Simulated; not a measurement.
# Fe2As: the cost of one run

Computed with an electronic-structure code (DFT PBE, scalar-relativistic, plane waves, PAW, unless a step names another level, unless a step's input says otherwise).

2 further runs of the same task are left out: 2 set aside as unsound or not needed.

### Step 1. The starting structure

It takes space group P4/nmm (No. 129, tetragonal). The conventional cell has a = 3.672 Å, b = 3.672 Å, c = 5.770 Å, α = 90.00°, β = 90.00°, γ = 90.00°. Around Fe (site symmetry -4m2) lie 4 As at 2.39 Å and 8 Fe at 2.58 to 2.60 Å. Around Fe (site symmetry 4mm) lie 5 As at 2.42 to 2.61 Å and 4 Fe at 2.58 Å. Around As (site symmetry 4mm) lie 9 Fe at 2.39 to 2.61 Å.

Coordinates:

```
CELL_PARAMETERS angstrom
3.67170 0.00000 0.00000
0.00000 3.67170 0.00000
0.00000 0.00000 5.77011
ATOMIC_POSITIONS crystal
Fe 0.00000 0.00000 0.00000
Fe 0.50000 0.50000 0.00000
Fe 0.50000 0.00000 0.68507
Fe 0.00000 0.50000 0.31493
As 0.50000 0.00000 0.26499
As 0.00000 0.50000 0.73501
```

It came out lowest among 17 distinct ends of the trial cells. At a tolerance of 0.05 Å it has space group P4/nmm (No. 129). Site moments: 0.8 0.8 2.5 2.5 0.0 0.0 μB.

### Step 2. A stricter relaxation, on the response runs' mesh and smearing

The input, input.yaml:

```yaml
crystal:
  lattice:
    - [3.6716968696, 0.0, 0.0]
    - [0.0, 3.6716968696, 0.0]
    - [0.0, 0.0, 5.7701120687]
  atoms:
    - { symbol: Fe, position: [0.0, 0.0, 0.0], spin: 0.91 }
    - { symbol: Fe, position: [0.5, 0.5, 0.0], spin: 0.91 }
    - { symbol: Fe, position: [0.5, 0.0, 0.6850709873], spin: 2.72 }
    - { symbol: Fe, position: [0.0, 0.5, 0.3149290127], spin: 2.72 }
    - { symbol: As, position: [0.5, 0.0, 0.2649864407] }
    - { symbol: As, position: [0.0, 0.5, 0.7350135593] }
basis:
  ecutwfc: 420
kpoints:
  mp_grid: { grid: [8, 8, 6] }
hamiltonian:
  xc: pbe
scf:
  occupations: { method: gaussian, width: 0.1 }
output:
  forces: true
  stress: true
  eigenvalues: true
  populations: true
magnetization:
  spin_polarized: true
relax:
  adjacent_minimum: "off"
  f_tol: 0.001
  max_steps: 60
  cell: { stress_tol: 0.01 }
```

Command:

```
> dft run input.yaml --threads 3 --pin off --max-ram 7680MiB --backend cpu --events-out ev --progress --plain --runs-dir out
```

**Question.** How long does this run take on 3 threads of Intel Xeon at 2.70GHz, shared host, and how much memory does it need?

About 88 s, with a peak of 0.79 GiB.
